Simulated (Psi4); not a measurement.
# SVWN5/6-31G(d) (spherical functions) run of Si4H10 (SMILES [SiH3][SiH]([SiH3])[SiH3])

Aim: the vertical ionisation energy of Si4H10 at SVWN5/6-31G* (spherical functions), from 2 runs. 

Program for the calculation: Psi4 1.11.

3 further runs of the same task are left out: 2 that didn't finish, 1 set aside as unsound or not needed. Runs told in other sessions of the task aren't counted.

## (1) The structure to begin with

Si4H10: 14 atoms, total charge 0, spin state singlet. As SMILES, `[SiH3][SiH]([SiH3])[SiH3]`. The coordinates come from a PBE0-D4/def2-TZVP relaxation.

Bond lengths: Si1–Si2 2.337 Å, Si2–Si3 2.337 Å, Si2–Si4 2.337 Å, Si1–H5 1.488 Å, Si1–H6 1.488 Å, Si1–H7 1.488 Å, Si2–H8 1.492 Å, Si3–H9 1.488 Å, Si3–H10 1.488 Å, Si3–H11 1.488 Å, Si4–H12 1.488 Å, Si4–H13 1.488 Å, Si4–H14 1.488 Å. Some angles: Si1–Si2–Si3 109.6°, Si1–Si2–Si4 109.6°, Si3–Si2–Si4 109.6°, Si1–Si2–H8 109.3°, Si3–Si2–H8 109.3°, Si4–Si2–H8 109.3°, Si2–Si1–H5 110.8°, Si2–Si1–H6 110.8°, Si2–Si1–H7 109.2°, Si2–Si3–H9 109.2°.

## (2) A single-point energy at SVWN5/6-31G(d) (spherical functions)

The input, input.in:

```
memory 2200 MB

molecule mol {
  0 1
  Si    -1.586600     0.449770    -1.468220
  Si    -0.437700    -0.033320     0.509060
  Si     1.124000     1.651140     0.941090
  Si     0.660040    -2.085920     0.297480
  H     -2.588800    -0.607930    -1.768740
  H     -2.287510     1.758070    -1.365710
  H     -0.615640     0.517850    -2.593590
  H     -1.409520    -0.107160     1.639330
  H      2.091010     1.722300    -0.187470
  H      1.875310     1.366450     2.193260
  H      0.452630     2.971990     1.075490
  H      1.404530    -2.417500     1.542160
  H      1.628750    -2.008150    -0.829180
  H     -0.310500    -3.177580     0.015050
  symmetry c1
}

set basis 6-31G*
set puream true
set e_convergence 1e-09
set d_convergence 1e-08
set scf_type pk
set dft_radial_points 99
set dft_spherical_points 590

e, wfn = energy("scf", dft_functional={"name": "SVWN5", "x_functionals": {"LDA_X": {}}, "c_functionals": {"LDA_C_VWN": {}}}, return_wfn=True)
oeprop(wfn, "MAYER_INDICES", "MULLIKEN_CHARGES", "WIBERG_LOWDIN_INDICES", title="SCF")
```

Command:

```sh
$ psi4 -i input.in -o input.out -n 1
```

input.out:

```text
[...]
  Running in c1 symmetry.
[...]
  Nuclear repulsion =  328.836297667382325
[...]
  Multiplicity = 1
[...]
  Nalpha       = 33
  Nbeta        = 33
[...]
    Number of basis functions: 92
[...]
   @RKS iter   1: -1158.95482478487293   -3.27671e-01   4.87585e-03 DIIS/ADIIS
[...]
   @RKS iter  10: -1159.15237609120004   -5.00222e-12   1.96868e-09 DIIS
[...]
    Orbital Energies [Eh]
    ---------------------
    Doubly Occupied:
       1A    -65.095386     2A    -65.093052     3A    -65.093051
       4A    -65.093034     5A     -5.014163     6A     -5.014163
       7A     -5.014105     8A     -5.013605     9A     -3.454591
      10A     -3.454591    11A     -3.454503    12A     -3.454165
      13A     -3.454164    14A     -3.454162    15A     -3.454154
      16A     -3.454154    17A     -3.454153    18A     -3.453787
      19A     -3.453787    20A     -3.453785    21A     -0.534377
      22A     -0.487257    23A     -0.487256    24A     -0.422967
      25A     -0.332234    26A     -0.321388    27A     -0.321377
      28A     -0.311330    29A     -0.311315    30A     -0.307548
      31A     -0.284504    32A     -0.254264    33A     -0.254260
[...]
  @RKS Final Energy: -1159.15237609120004
   => Energetics <=
    Nuclear Repulsion Energy =            328.8362976673823255
    One-Electron Energy =               -2266.8824716768867802
    Two-Electron Energy =                 861.4186234516569129
    DFT Exchange-Correlation Energy =     -82.5248255333524696
    Empirical Dispersion Energy =           0.0000000000000000
    VV10 Nonlocal Energy =                  0.0000000000000000
    Total Energy =                      -1159.1523760912000398
[...]
 Multipole Moments:
 ------------------------------------------------------------------------------------
     Multipole            Electronic (a.u.)      Nuclear  (a.u.)        Total (a.u.)
 ------------------------------------------------------------------------------------
 L = 1.  Multiply by 2.5417464519 to convert [e a0] to [Debye]
 Dipole X            :         -0.7444690            0.7225915           -0.0218775
 Dipole Y            :         -0.0568168            0.0551368           -0.0016800
 Dipole Z            :          0.8657861           -0.8403281            0.0254580
 Magnitude           :                                                    0.0336089
[...]
  Mulliken Charges: (a.u.)
   Center  Symbol    Alpha    Beta     Spin     Total
       1    SI     6.99236  6.99236  0.00000  0.01528
       2    SI     7.06653  7.06653  0.00000 -0.13305
       3    SI     6.99236  6.99236  0.00000  0.01528
       4    SI     6.99236  6.99236  0.00000  0.01527
       5     H     0.49688  0.49688  0.00000  0.00624
       6     H     0.49690  0.49690  0.00000  0.00620
       7     H     0.49622  0.49622  0.00000  0.00756
       8     H     0.48639  0.48639  0.00000  0.02722
       9     H     0.49622  0.49622  0.00000  0.00756
      10     H     0.49689  0.49689  0.00000  0.00621
      11     H     0.49688  0.49688  0.00000  0.00623
[...]
```

Run time: 11 s. Hardware: 1 thread of AMD EPYC 9R45 (Zen 5), shared host; peak memory 0.8 GiB.

## (3) The doublet cation, same level

The input, job.py:

```python
import psi4

psi4.set_memory('2200 MB')
psi4.set_num_threads(1)
psi4.core.set_output_file('psi4.out', False)

geom = psi4.geometry("""
1 2
Si    -2.99823947     0.84994212    -2.77453369
Si    -0.82713312    -0.06296567     0.96198398
Si     2.12405216     3.12020239     1.77840236
Si     1.24729483    -3.94181752     0.56215573
H     -4.89212299    -1.14882120    -3.34243419
H     -4.32276741     3.32227081    -2.58081787
H     -1.16339099     0.97859467    -4.90117478
H     -2.66360677    -0.20250305     3.09788473
H      3.95143622     3.25467530    -0.35426696
H      3.54382230     2.58221626     4.14466072
H      0.85534674     5.61624715     2.03238155
H      2.65417703    -4.56841291     2.91426004
H      3.07789143    -3.79485352    -1.56692311
H     -0.58675996    -6.00475594     0.02844038
units au
symmetry c1
no_reorient
no_com
""")

psi4.set_options({
    'basis': '6-31G*',
    'reference': 'uks',
    'puream': True,
    'e_convergence': 1e-09,
    'd_convergence': 1e-06,
    'scf_type': 'pk',
    'dft_radial_points': 99,
    'dft_spherical_points': 590,
    'maxiter': 100,
    'soscf': True,
    'soscf_start_convergence': 0.001,
})

E, wfn = psi4.energy("scf", dft_functional={"name": "SVWN5", "x_functionals": {"LDA_X": {}}, "c_functionals": {"LDA_C_VWN": {}}}, return_wfn=True)
psi4.oeprop(wfn, "MULLIKEN_CHARGES", "LOWDIN_CHARGES", "WIBERG_LOWDIN_INDICES")
print('E =', round(E, 9))
```

Command:

```sh
$ python job.py
```

psi4.out, cut to the lines that bear on the results:

```text
[...]
  Running in c1 symmetry.
[...]
  Nuclear repulsion =  328.836297863408276
[...]
  Multiplicity = 2
[...]
  Nalpha       = 33
  Nbeta        = 32
[...]
    Number of basis functions: 92
[...]
   @UKS iter   1: -1158.70082123689212   -7.36672e-02   3.56435e-03 DIIS/ADIIS
[...]
   @UKS iter  25: -1158.80363159105400   -3.27418e-10   1.09347e-07 SOKS, nmicro=conv
[...]
   @S^2 Observed:                7.514187493E-01
[...]
  @UKS Final Energy: -1158.80363159105400
   => Energetics <=
    Nuclear Repulsion Energy =            328.8362978634082765
    One-Electron Energy =               -2254.4980012047053606
    Two-Electron Energy =                 849.0865175220823176
    DFT Exchange-Correlation Energy =     -82.2284457718391479
    Empirical Dispersion Energy =           0.0000000000000000
    VV10 Nonlocal Energy =                  0.0000000000000000
    Total Energy =                      -1158.8036315910539997
  UHF NO Occupations:
  HONO-2 :   31  A 1.9998727
  HONO-1 :   32  A 1.9996506
[...]
 Multipole Moments:
 ------------------------------------------------------------------------------------
     Multipole            Electronic (a.u.)      Nuclear  (a.u.)        Total (a.u.)
 ------------------------------------------------------------------------------------
 L = 1.  Multiply by 2.5417464519 to convert [e a0] to [Debye]
 Dipole X            :          5.5221595           -5.9023328           -0.3801733
 Dipole Y            :          1.1730015           -0.4502839            0.7227176
 Dipole Z            :         -6.7930850            6.8641278            0.0710428
 Magnitude           :                                                    0.8196948
[...]
  Mulliken Charges: (a.u.)
   Center  Symbol    Alpha    Beta     Spin     Total
       1    SI     6.98375  6.78213  0.20162  0.23412
       2    SI     7.23328  6.86617  0.36711 -0.09946
       3    SI     6.98343  6.78105  0.20238  0.23552
       4    SI     7.04383  7.01756  0.02628 -0.06139
       5     H     0.47043  0.39961  0.07082  0.12996
       6     H     0.49727  0.48164  0.01563  0.02108
       7     H     0.47468  0.47038  0.00430  0.05495
       8     H     0.44878  0.46092 -0.01214  0.09030
       9     H     0.47476  0.47038  0.00438  0.05486
      10     H     0.47060  0.39982  0.07077  0.12958
      11     H     0.49720  0.48145  0.01575  0.02135
[...]
```

On the terminal:

```text
E = -1158.803631591
```

Wall time 4.3 min (1 thread of AMD EPYC 9R45 (Zen 5), shared host); peak memory 0.8 GiB.

## (4) Outcome

At SVWN5/6-31G* (spherical functions):

| quantity | value |
| --- | --- |
| singlet Si4H10: total energy | -1159.15238 Eh |
| singlet Si4H10: dipole moment | 0.09 D |
| singlet Si4H10: HOMO energy | -6.92 eV |
| singlet Si4H10: LUMO energy | -0.88 eV |
| singlet Si4H10: HOMO–LUMO gap | 6.03 eV |
| doublet cation: total energy | -1158.80363 Eh |
| doublet cation: HOMO energy (highest over α and β) | -12.00 eV |
| doublet cation: LUMO energy (lowest over α and β) | -11.83 eV |
| doublet cation: ⟨S²⟩ | 0.751 |
| vertical ionisation energy (to the doublet cation) | 9.490 eV |

**Reading.** Removing an electron at fixed nuclei costs 9.49 eV (219 kcal/mol). The negative HOMO energy of the first species, 6.92 eV, lies 2.57 eV below that difference. Mulliken charges (singlet Si4H10) run from -0.13 on Si2 to +0.03 on H8; they depend strongly on the basis. Mulliken charges (doublet cation) run from -0.10 on Si2 to +0.24 on Si3.
